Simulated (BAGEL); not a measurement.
# A workflow on Ge2SiH8 (SMILES [GeH3][SiH2][GeH3])

Aim: the energy (HF/def2-SV(P)), then a single-point energy (NEVPT2(2,2)/def2-SV(P)) of Ge2SiH8. 

The results are computed with BAGEL 1.2.2.

## Step 1: The system as given

The species is Ge2SiH8 (11 atoms), meant as a singlet with charge 0. As SMILES, `[GeH3][SiH2][GeH3]`. The Ge1–Si2 distance was set to 4.519 Å, away from the relaxed value. At this shape a bond of the SMILES string is far longer than usual.

Bond lengths: Si2–Ge3 2.379 Å, Ge1–H4 1.538 Å, Ge1–H5 1.538 Å, Ge1–H6 1.538 Å, Si2–H7 1.489 Å, Si2–H8 1.489 Å, Ge3–H9 1.538 Å, Ge3–H10 1.538 Å, Ge3–H11 1.538 Å. Some angles: Si2–Ge3–H9 110.1°, Si2–Ge3–H10 110.1°, Si2–Ge3–H11 111.3°, Ge3–Si2–H7 109.5°, Ge3–Si2–H8 109.5°, H9–Ge3–H10 108.3°, H9–Ge3–H11 108.5°, H10–Ge3–H11 108.5°, H7–Si2–H8 108.2°, H4–Ge1–H5 108.5°.

## Step 2: The energy at HF/def2-SV(P) (density fitting with svp-jkfit) (run 1)

The input, input.json:

```json
{ "bagel" : [

{
  "title" : "molecule",
  "basis" : "def2-sv_p_.json",
  "df_basis" : "svp-jkfit",
  "angstrom" : true,
  "geometry" : [
    { "atom" : "Ge", "xyz" : [   -2.119842,    3.290360,   -0.945097 ] },
    { "atom" : "Si", "xyz" : [   -0.420300,   -0.850100,   -0.318100 ] },
    { "atom" : "Ge", "xyz" : [    1.631200,   -0.735900,    0.880400 ] },
    { "atom" : "H", "xyz" : [   -3.448442,    3.239060,   -1.718297 ] },
    { "atom" : "H", "xyz" : [   -1.126242,    4.154660,   -1.739697 ] },
    { "atom" : "H", "xyz" : [   -2.371342,    3.969360,    0.411903 ] },
    { "atom" : "H", "xyz" : [   -0.189900,   -1.498600,   -1.638400 ] },
    { "atom" : "H", "xyz" : [   -1.395700,   -1.678400,    0.443000 ] },
    { "atom" : "H", "xyz" : [    1.405900,   -0.077200,    2.251900 ] },
    { "atom" : "H", "xyz" : [    2.652000,    0.110600,    0.101200 ] },
    { "atom" : "H", "xyz" : [    2.227800,   -2.135700,    1.103800 ] }
  ]
},
{ "title" : "hf" },
{ "title" : "print", "file" : "orbitals.molden", "orbitals" : true }

]}
```

The basis set def2-SV(P) is read from a file made from the Basis Set Exchange's data (not shown).

On the command line:

```bash
$ BAGEL_NUM_THREADS=1 BAGEL input.json > input.out
```

The log of the run:

```text
* using 1 threads per process

  ===============================================================
  ===============================================================

  *** Geometry ***

  { "atom" : "Ge", "xyz" : [     -4.005921,      6.217879,     -1.785974 ] },
  { "atom" : "Si", "xyz" : [     -0.794252,     -1.606456,     -0.601122 ] },
  { "atom" : "Ge", "xyz" : [      3.082521,     -1.390649,      1.663715 ] },
  { "atom" : "H", "xyz" : [     -6.516611,      6.120936,     -3.247111 ] },
  { "atom" : "H", "xyz" : [     -2.128289,      7.851170,     -3.287551 ] },
  { "atom" : "H", "xyz" : [     -4.481187,      7.501003,      0.778384 ] },
  { "atom" : "H", "xyz" : [     -0.358859,     -2.831944,     -3.096127 ] },
  { "atom" : "H", "xyz" : [     -2.637491,     -3.171716,      0.837149 ] },
  { "atom" : "H", "xyz" : [      2.656766,     -0.145887,      4.255474 ] },
  { "atom" : "H", "xyz" : [      5.011554,      0.209004,      0.191240 ] },
  { "atom" : "H", "xyz" : [      4.209932,     -4.035888,      2.085880 ] },

  Number of auxiliary basis functions:      804

  Since a DF basis is specified, we compute 2- and 3-index integrals:
    o Being stored without compression. Storage requirement is 0.062 GB

  Number of basis functions:       98
  Number of electrons      :       86

    * METHOD: MOLECULE                             0.80

  *** RHF ***

  === Nuclear Repulsion ===
   369.3224848641

      * DIIS with orbital gradients will be used.

  === RHF iteration (def2-sv_p_.json) ===
      0      -4443.43763795          0.00654437           0.41
      1      -4443.50025190          0.00384603           0.39
      2      -4443.52005475          0.00146136           0.40
      3      -4443.52358819          0.00032893           0.41
      4      -4443.52369737          0.00006999           0.40
      5      -4443.52371124          0.00001883           0.41
      6      -4443.52371229          0.00000470           0.40
      7      -4443.52371236          0.00000192           0.40
      8      -4443.52371237          0.00000073           0.40
      9      -4443.52371237          0.00000018           0.40
     10      -4443.52371237          0.00000006           0.40
     11      -4443.52371237          0.00000002           0.40
     12      -4443.52371237          0.00000001           0.40
    * SCF iteration converged.

    * Permanent dipole moment:
           (   -0.049834,     0.063789,    -0.023306) a.u.

    * METHOD: HF                                   5.90

    * METHOD: PRINT                                0.02

  ===============================================================
```

Run time: 6.9 s. Hardware: 1 thread of Arm Neoverse V1, shared host; peak memory 0.26 GiB.

## Step 3: The energy at NEVPT2(2,2)/def2-SV(P) (density fitting with svp-jkfit) (run 2)

The input, nevpt2.json:

```json
{ "bagel" : [

{
  "title" : "molecule",
  "basis" : "def2-sv_p_.json",
  "df_basis" : "svp-jkfit",
  "angstrom" : true,
  "geometry" : [
    { "atom" : "Ge", "xyz" : [      -2.119842,       3.290360,      -0.945097 ] },
    { "atom" : "Si", "xyz" : [      -0.420300,      -0.850100,      -0.318100 ] },
    { "atom" : "Ge", "xyz" : [       1.631200,      -0.735900,       0.880400 ] },
    { "atom" : "H", "xyz" : [      -3.448442,       3.239060,      -1.718297 ] },
    { "atom" : "H", "xyz" : [      -1.126242,       4.154660,      -1.739697 ] },
    { "atom" : "H", "xyz" : [      -2.371342,       3.969360,       0.411903 ] },
    { "atom" : "H", "xyz" : [      -0.189900,      -1.498600,      -1.638400 ] },
    { "atom" : "H", "xyz" : [      -1.395700,      -1.678400,       0.443000 ] },
    { "atom" : "H", "xyz" : [       1.405900,      -0.077200,       2.251900 ] },
    { "atom" : "H", "xyz" : [       2.652000,       0.110600,       0.101200 ] },
    { "atom" : "H", "xyz" : [       2.227800,      -2.135700,       1.103800 ] }
  ]
},

{
  "title" : "hf"
},

{
  "title" : "nevpt2",
  "nstate" : 1,
  "nact" : 2,
  "nclosed" : 42,
  "active" : [43, 44],
  "maxiter" : 200,
  "natocc" : true,
  "ncore" : 23
},

{
  "title" : "print",
  "file" : "orbitals.molden",
  "orbitals" : true
}

]}
```

The basis set def2-SV(P) is read from a file made from the Basis Set Exchange's data (not shown).

On the command line:

```bash
$ BAGEL_NUM_THREADS=1 BAGEL nevpt2.json > nevpt2.out
```

The log of the run:

```text
* using 1 threads per process

  ===============================================================
  ===============================================================

  *** Geometry ***

  { "atom" : "Ge", "xyz" : [     -4.005921,      6.217879,     -1.785974 ] },
  { "atom" : "Si", "xyz" : [     -0.794252,     -1.606456,     -0.601122 ] },
  { "atom" : "Ge", "xyz" : [      3.082521,     -1.390649,      1.663715 ] },
  { "atom" : "H", "xyz" : [     -6.516611,      6.120936,     -3.247111 ] },
  { "atom" : "H", "xyz" : [     -2.128289,      7.851170,     -3.287551 ] },
  { "atom" : "H", "xyz" : [     -4.481187,      7.501003,      0.778384 ] },
  { "atom" : "H", "xyz" : [     -0.358859,     -2.831944,     -3.096127 ] },
  { "atom" : "H", "xyz" : [     -2.637491,     -3.171716,      0.837149 ] },
  { "atom" : "H", "xyz" : [      2.656766,     -0.145887,      4.255474 ] },
  { "atom" : "H", "xyz" : [      5.011554,      0.209004,      0.191240 ] },
  { "atom" : "H", "xyz" : [      4.209932,     -4.035888,      2.085880 ] },

  Number of auxiliary basis functions:      804

  Since a DF basis is specified, we compute 2- and 3-index integrals:
    o Being stored without compression. Storage requirement is 0.062 GB

  Number of basis functions:       98
  Number of electrons      :       86

    * METHOD: MOLECULE                             0.79

  *** RHF ***

  === Nuclear Repulsion ===
   369.3224848641

      * DIIS with orbital gradients will be used.

  === RHF iteration (def2-sv_p_.json) ===
      0      -4443.43763795          0.00654437           0.42
      1      -4443.50025190          0.00384603           0.40
      2      -4443.52005475          0.00146136           0.41
      3      -4443.52358819          0.00032893           0.40
      4      -4443.52369737          0.00006999           0.40
      5      -4443.52371124          0.00001883           0.40
      6      -4443.52371229          0.00000470           0.40
      7      -4443.52371236          0.00000192           0.40
      8      -4443.52371237          0.00000073           0.40
      9      -4443.52371237          0.00000018           0.41
     10      -4443.52371237          0.00000006           0.40
     11      -4443.52371237          0.00000002           0.40
     12      -4443.52371237          0.00000001           0.38
    * SCF iteration converged.

    * Permanent dipole moment:
           (   -0.049834,     0.063789,    -0.023306) a.u.

    * METHOD: HF                                   5.87

    * freezing 23 orbitals
  ---------------------------
      CASSCF calculation
  ---------------------------

    ==== Active orbitals : =====
         Orbital 43
         Orbital 44
    ============================

    * nstate   :      1
    * nclosed  :     42
    * nact     :      2
    * nvirt    :     54
  === CASSCF iteration (def2-sv_p_.json) ===

    * Using the second-order algorithm

      0  0     -4443.58059401     2.75e-03      0.09

      1  0     -4443.59390185     2.78e-04      1.77

      2  0     -4443.59400026     3.65e-05      1.71

      3  0     -4443.59400153     4.93e-06      1.70

      4  0     -4443.59400155     6.61e-07      1.59

      5  0     -4443.59400155     8.87e-08      1.63

      6  0     -4443.59400155     1.19e-08      1.42

      7  0     -4443.59400155     1.61e-09      1.36

    * Second-order optimization converged. *

     guess   0:   closed 1.                   open ..

  === FCI iteration ===

      0  0     -4443.51598923     5.97e-02      0.00
      1  0     -4443.59399884     4.10e-04      0.00
      2  0 *   -4443.59400155     3.43e-16      0.00

     * ci vector, state   0, <S^2> = 0.0000
       2.     0.8372381458
       .2    -0.5468384471

  === DF-NEVPT2 calculation ===

    * 3-index integral transformation done
    * assembly done

      NEVPT2 correlation energy:   -0.4899265013      0.30

          (+0)     -0.4427080103
          (+0)'    -0.0070690693
          (+1)     -0.0095387863
          (+1)'    -0.0000000000
          (+2)     -0.0001292413
          (-1)     -0.0300685019
          (-1)'     0.0000000000
          (-2)     -0.0004128922

      NEVPT2 total energy:       -4444.0839280500

    * METHOD: NEVPT2                              13.03

    * METHOD: PRINT                                0.02

  ===============================================================
```

Wall time 20 s (1 thread of Arm Neoverse V1, shared host); peak memory 0.28 GiB.

## Step 4: What came out

| quantity | value |
| --- | --- |
| run 1, HF/def2-SV(P): total energy | -4443.52371 Eh |
| run 1, HF/def2-SV(P): dipole moment | 0.21 D |
| run 1, HF/def2-SV(P): HOMO energy | -6.74 eV |
| run 1, HF/def2-SV(P): LUMO energy | -1.36 eV |
| run 1, HF/def2-SV(P): HOMO–LUMO gap | 5.39 eV |
| run 2, NEVPT2(2,2)/def2-SV(P): total energy | -4444.08393 Eh |

In words: One bond (run 1, HF/def2-SV(P)) is far stretched, which a spin-restricted single reference describes badly; a broken-symmetry solution may lie lower.
